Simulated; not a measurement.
**Alloy of Si and Sn (8 of 64 Si sites exchanged), 64 atoms**

Wanted: the relaxed alloy cell and its gap (PBEsol and HSE06).

Method: density functional theory, PAW datasets, plane waves.

## Step 1: The system as built

64 atoms (56 Si, 8 Sn); a = 11.131 Å, b = 11.131 Å, c = 11.131 Å, α = 90.00°, β = 90.00°, γ = 90.00°. All atoms were shaken off their sites by about 0.02 Å along each axis.

The runs, in order: (2) PBEsol cell relaxation at the single k point (½, ½, ½), on 7 threads of Arm Neoverse-V2; (3) HSE06 single point at the Γ point alone, on 7 threads of Arm Neoverse-V2.

## Step 2: PBEsol relaxation of the cell and the positions

in.yaml

```yaml
crystal:
  lattice:
    - [11.131190, 0.000000, 0.000000]
    - [0.000000, 11.131190, 0.000000]
    - [0.000000, 0.000000, 11.131190]
  atoms:
    - { symbol: Si, position: [0.999481, 0.000325, 0.999687] }
    - { symbol: Si, position: [0.002340, 0.000204, 0.499242] }
    - { symbol: Si, position: [0.000230, 0.502809, 0.000069] }
    - { symbol: Si, position: [0.001801, 0.502671, 0.499759] }
    - { symbol: Si, position: [0.499186, 0.998778, 0.997671] }
    - { symbol: Si, position: [0.498326, 0.001713, 0.499136] }
    - { symbol: Si, position: [0.497072, 0.501344, 0.997175] }
    - { symbol: Si, position: [0.495585, 0.498892, 0.500556] }
    - { symbol: Si, position: [0.125046, 0.126715, 0.122884] }
    - { symbol: Si, position: [0.125460, 0.126900, 0.623812] }
    - { symbol: Si, position: [0.123807, 0.625491, 0.626967] }
    - { symbol: Si, position: [0.625402, 0.121793, 0.122822] }
    - { symbol: Si, position: [0.627039, 0.629503, 0.124488] }
    - { symbol: Si, position: [0.626252, 0.624773, 0.623144] }
    - { symbol: Si, position: [0.249169, 0.247819, 0.997340] }
    - { symbol: Si, position: [0.246351, 0.248920, 0.500155] }
    - { symbol: Si, position: [0.251749, 0.751733, 0.001968] }
    - { symbol: Si, position: [0.248210, 0.748884, 0.498792] }
    - { symbol: Si, position: [0.751337, 0.249682, 0.995541] }
    - { symbol: Si, position: [0.754956, 0.753462, 0.003606] }
    - { symbol: Si, position: [0.374340, 0.377808, 0.122742] }
    - { symbol: Si, position: [0.374105, 0.375596, 0.623359] }
    - { symbol: Si, position: [0.376569, 0.874720, 0.126613] }
    - { symbol: Si, position: [0.376603, 0.878011, 0.625938] }
    - { symbol: Si, position: [0.876453, 0.375311, 0.128520] }
    - { symbol: Si, position: [0.877364, 0.371906, 0.624580] }
    - { symbol: Si, position: [0.875671, 0.878462, 0.125280] }
    - { symbol: Si, position: [0.872952, 0.874610, 0.624752] }
    - { symbol: Si, position: [0.247402, 0.999812, 0.247763] }
    - { symbol: Si, position: [0.250361, 0.994818, 0.753915] }
    - { symbol: Si, position: [0.249438, 0.506642, 0.252725] }
    - { symbol: Si, position: [0.251411, 0.501867, 0.753332] }
    - { symbol: Si, position: [0.750183, 0.000849, 0.248787] }
    - { symbol: Si, position: [0.751184, 0.001449, 0.748026] }
    - { symbol: Si, position: [0.750477, 0.501106, 0.249409] }
    - { symbol: Si, position: [0.749387, 0.505140, 0.751992] }
    - { symbol: Si, position: [0.373738, 0.624856, 0.378064] }
    - { symbol: Si, position: [0.377625, 0.630015, 0.873191] }
    - { symbol: Si, position: [0.877301, 0.122576, 0.374115] }
    - { symbol: Si, position: [0.875601, 0.121997, 0.873458] }
    - { symbol: Si, position: [0.877137, 0.623802, 0.377235] }
    - { symbol: Si, position: [0.874302, 0.624454, 0.873511] }
    - { symbol: Si, position: [0.000750, 0.249209, 0.247724] }
    - { symbol: Si, position: [0.999503, 0.249341, 0.751345] }
    - { symbol: Si, position: [0.001112, 0.751697, 0.249807] }
    - { symbol: Si, position: [0.999114, 0.750028, 0.747969] }
    - { symbol: Si, position: [0.501105, 0.249762, 0.750637] }
    - { symbol: Si, position: [0.502790, 0.752333, 0.248546] }
    - { symbol: Si, position: [0.503098, 0.748386, 0.752521] }
    - { symbol: Si, position: [0.126133, 0.375983, 0.372682] }
    - { symbol: Si, position: [0.124730, 0.372711, 0.873976] }
    - { symbol: Si, position: [0.122271, 0.877486, 0.872552] }
    - { symbol: Si, position: [0.623322, 0.376299, 0.377205] }
    - { symbol: Si, position: [0.623599, 0.373619, 0.876174] }
    - { symbol: Si, position: [0.622849, 0.878724, 0.375662] }
    - { symbol: Si, position: [0.624182, 0.876780, 0.874094] }
    - { symbol: Sn, position: [0.126417, 0.623987, 0.124646] }
    - { symbol: Sn, position: [0.621855, 0.127344, 0.623668] }
    - { symbol: Sn, position: [0.746490, 0.247757, 0.497082] }
    - { symbol: Sn, position: [0.748397, 0.748907, 0.499938] }
    - { symbol: Sn, position: [0.373662, 0.120616, 0.373203] }
    - { symbol: Sn, position: [0.373773, 0.124931, 0.872708] }
    - { symbol: Sn, position: [0.500953, 0.248044, 0.252622] }
    - { symbol: Sn, position: [0.124817, 0.872905, 0.375185] }
kpoints:
  mp_grid: { grid: [1, 1, 1], shift: [0.5, 0.5, 0.5] }
hamiltonian:
  xc: pbesol
scf:
  occupations: { method: fermi_dirac, width: 0.01 }
relax:
  f_tol: 0.03
  max_steps: 80
  escape_saddle: false
  adjacent_minimum: "off"
  cell: { fix: [shape] }
output:
  forces: true
  eigenvalues: true
  populations: true
```

Started as:

```
$ dft run in.yaml --threads 7 --pin off --max-ram 26600MiB --runs-dir r --events-out ev --progress --plain
```

Only the run's report was kept, not its log:

```
                           item             value
                    plane waves             27081
                       k points                 1
                          bands               232
                      electrons               336
SCF iterations of the last step                 6
               free energy (eV)       -82392.2351
        E at zero smearing (eV)       -82392.2351
              Fermi energy (eV)             6.941
           largest force (eV/Å)  0.011 on atom 63
                 pressure (GPa)             -0.02
```

Run time: 31 s. Hardware: 7 threads of Arm Neoverse-V2, shared host; peak memory 2.3 GiB.

Step by step (solves on a freshly chosen basis count as rows, and their energies jump a little):

```
accepted step  energy change (eV)  largest force component (eV/Å)  SCF cycles  pressure (GPa)
            1               0.000                           2.752           7            1.82
            2              -5.409                           0.680           6           -0.72
            3              -5.887                           0.101           6            0.43
            4              -5.904                           0.009           5           -0.02
            5              -5.905                           0.009           6           -0.02
```

Largest shifts, less the median shift:

```
atom  shift (Å)      dx      dy      dz
Si53      0.254   0.027   0.246  -0.055
 Si6      0.247  -0.042  -0.243   0.007
Si15      0.228  -0.133   0.164   0.088
Si34      0.228   0.090  -0.098   0.186
Si26      0.220   0.097   0.165   0.108
Sn59      0.217   0.150   0.147  -0.056
Si47      0.214  -0.037   0.211   0.006
Si29      0.212  -0.005  -0.013  -0.211
```

|  | before | after | change |
| --- | --- | --- | --- |
| a (Å) | 11.131 | 11.144 | +0.12 % |
| b (Å) | 11.131 | 11.144 | +0.12 % |
| c (Å) | 11.131 | 11.144 | +0.12 % |
| volume (Å³/atom) | 21.550 | 21.627 | +0.36 % |

Bond lengths by pair after relaxation (within a distance cut, which drops stretched bonds):

```
 pair  count  mean (Å)  spread (Å)  least   most
Si–Si     98     2.372       0.022  2.324  2.426
Si–Sn     28     2.551       0.017  2.524  2.584
Sn–Sn      2     2.716       0.001  2.715  2.717
```

Top filled level 6.267 eV, lowest empty level 7.616 eV: 1.35 eV apart at the single k point (½, ½, ½).

## Step 3: Single point with HSE06

in.yaml

```yaml
crystal:
  lattice:
    - [11.144445, 0.000000, 0.000000]
    - [0.000000, 11.144445, 0.000000]
    - [0.000000, 0.000000, 11.144445]
  atoms:
    - { symbol: Si, position: [0.000354, 0.000900, 0.999124] }
    - { symbol: Si, position: [0.995234, 0.010750, 0.508232] }
    - { symbol: Si, position: [0.989311, 0.491972, 0.990923] }
    - { symbol: Si, position: [0.004722, 0.502432, 0.500284] }
    - { symbol: Si, position: [0.512128, 0.990397, 0.003204] }
    - { symbol: Si, position: [0.494644, 0.979404, 0.500223] }
    - { symbol: Si, position: [0.498729, 0.505439, 0.998007] }
    - { symbol: Si, position: [0.497233, 0.503866, 0.502975] }
    - { symbol: Si, position: [0.121329, 0.128395, 0.120412] }
    - { symbol: Si, position: [0.120208, 0.129608, 0.628712] }
    - { symbol: Si, position: [0.126200, 0.624192, 0.627008] }
    - { symbol: Si, position: [0.639116, 0.116897, 0.114488] }
    - { symbol: Si, position: [0.624705, 0.626423, 0.123079] }
    - { symbol: Si, position: [0.617489, 0.617868, 0.634568] }
    - { symbol: Si, position: [0.237346, 0.262004, 0.005672] }
    - { symbol: Si, position: [0.239369, 0.258378, 0.512515] }
    - { symbol: Si, position: [0.259209, 0.758704, 0.988922] }
    - { symbol: Si, position: [0.257056, 0.738951, 0.507391] }
    - { symbol: Si, position: [0.752345, 0.248463, 0.996056] }
    - { symbol: Si, position: [0.750099, 0.747364, 0.999946] }
    - { symbol: Si, position: [0.366960, 0.386860, 0.117082] }
    - { symbol: Si, position: [0.370761, 0.382430, 0.625909] }
    - { symbol: Si, position: [0.379832, 0.873239, 0.119637] }
    - { symbol: Si, position: [0.374147, 0.864607, 0.628059] }
    - { symbol: Si, position: [0.872028, 0.370752, 0.123726] }
    - { symbol: Si, position: [0.886214, 0.386215, 0.634752] }
    - { symbol: Si, position: [0.871395, 0.874762, 0.120936] }
    - { symbol: Si, position: [0.884227, 0.881660, 0.636107] }
    - { symbol: Si, position: [0.247050, 0.998159, 0.229259] }
    - { symbol: Si, position: [0.242086, 0.993479, 0.739856] }
    - { symbol: Si, position: [0.255816, 0.495429, 0.260549] }
    - { symbol: Si, position: [0.247998, 0.502573, 0.752482] }
    - { symbol: Si, position: [0.752522, 0.998165, 0.245623] }
    - { symbol: Si, position: [0.759334, 0.992163, 0.765156] }
    - { symbol: Si, position: [0.751411, 0.503524, 0.243747] }
    - { symbol: Si, position: [0.749968, 0.501836, 0.754170] }
    - { symbol: Si, position: [0.378551, 0.624350, 0.377606] }
    - { symbol: Si, position: [0.376286, 0.627112, 0.872306] }
    - { symbol: Si, position: [0.882765, 0.118546, 0.364644] }
    - { symbol: Si, position: [0.878520, 0.126437, 0.877290] }
    - { symbol: Si, position: [0.879584, 0.615346, 0.368303] }
    - { symbol: Si, position: [0.872655, 0.626358, 0.873932] }
    - { symbol: Si, position: [0.002206, 0.248741, 0.248105] }
    - { symbol: Si, position: [0.001048, 0.250724, 0.753628] }
    - { symbol: Si, position: [0.984192, 0.749102, 0.247241] }
    - { symbol: Si, position: [0.003166, 0.748599, 0.752566] }
    - { symbol: Si, position: [0.497919, 0.268220, 0.751653] }
    - { symbol: Si, position: [0.497473, 0.747819, 0.246614] }
    - { symbol: Si, position: [0.500817, 0.748169, 0.753287] }
    - { symbol: Si, position: [0.123748, 0.373812, 0.378338] }
    - { symbol: Si, position: [0.121191, 0.376338, 0.872977] }
    - { symbol: Si, position: [0.124810, 0.876073, 0.872635] }
    - { symbol: Si, position: [0.625819, 0.397910, 0.372712] }
    - { symbol: Si, position: [0.626659, 0.379294, 0.878526] }
    - { symbol: Si, position: [0.618574, 0.877620, 0.363277] }
    - { symbol: Si, position: [0.629100, 0.867427, 0.876899] }
    - { symbol: Sn, position: [0.125760, 0.624428, 0.120680] }
    - { symbol: Sn, position: [0.621190, 0.116706, 0.632075] }
    - { symbol: Sn, position: [0.760086, 0.260425, 0.492488] }
    - { symbol: Sn, position: [0.750429, 0.749445, 0.501269] }
    - { symbol: Sn, position: [0.364604, 0.120845, 0.380237] }
    - { symbol: Sn, position: [0.371716, 0.126298, 0.878469] }
    - { symbol: Sn, position: [0.508432, 0.257151, 0.238558] }
    - { symbol: Sn, position: [0.123449, 0.873510, 0.376961] }
kpoints:
  mp_grid: { grid: [1, 1, 1] }
hamiltonian:
  xc: hse06
scf:
  occupations: { method: fermi_dirac, width: 0.01 }
output:
  forces: true
  eigenvalues: true
  populations: true
  eigenstates: { kpoints: [[0, 0, 0]], e_range: [-6.0, 6.0], localisation: true }
```

Started as:

```
$ dft run in.yaml --threads 7 --pin off --max-ram 26600MiB --runs-dir r --events-out ev --progress --plain
```

The log of this run was not kept. Its report gave:

```
                   item             value
            plane waves             27081
               k points                 1
                  bands               232
              electrons               336
         SCF iterations                20
   outer exchange loops                 2
       free energy (eV)       -83848.9260
E at zero smearing (eV)       -83848.9260
      Fermi energy (eV)             6.950
   largest force (eV/Å)  0.059 on atom 39
```

It took 2.8 min on 7 threads of Arm Neoverse-V2, shared host; peak memory 5.8 GiB.

At the Γ point alone the filled levels end at 6.429 eV and the empty ones begin at 7.471 eV, a spacing of 1.04 eV.

Frontier states and how far they spread:

```
level (eV)  spin  filling  atoms sharing it  main element  its share  largest atom
     -0.08  both     2.00              57.8            Si       0.83             –
     -0.06  both     2.00              53.7            Si       0.83             –
      0.00  both     2.00              55.9            Si       0.81             –
      1.04  both     0.00              58.7            Si       0.90             –
      1.07  both     0.00              56.7            Si       0.91             –
      1.11  both     0.00              54.3            Si       0.92             –
      1.14  both     0.00              58.9            Si       0.91             –
      1.20  both     0.00              54.4            Si       0.91             –
```

Forces by HSE06 reach 0.06 eV/Å at most on these atoms (on Si39).

## Step 4: Results

| level | time | k points | top filled to lowest empty (eV) |
| --- | --- | --- | --- |
| PBEsol, relaxation | 31 s (7 CPU threads) | (½, ½, ½) | 1.35 |
| HSE06 | 2.8 min (7 CPU threads) | Γ | 1.04 |

```
     quantity                                                                         value
   relaxation                                              5 recorded steps, 5.90 eV gained
largest shift                                                                 0.25 Å (Si53)
 relaxed cell  a = 11.144 Å, b = 11.144 Å, c = 11.144 Å, α = 90.00°, β = 90.00°, γ = 90.00°
   mean bonds                                       Si–Si 2.372, Si–Sn 2.551, Sn–Sn 2.716 Å
```

**In words.** Relaxation gains 5.90 eV, with shifts up to 0.25 Å (Si53), while the volume changes by +0.4 %. The mean lengths of the listed bonds run from Si–Si 2.37 Å to Sn–Sn 2.72 Å. The relaxation ran on other k points, so part of any difference from the later rows can come from the mesh. No spin–orbit coupling is included; with elements this heavy it would shift the edges. With one k point the spacing samples only the states that fold onto it, so it can exceed the gap over the zone.
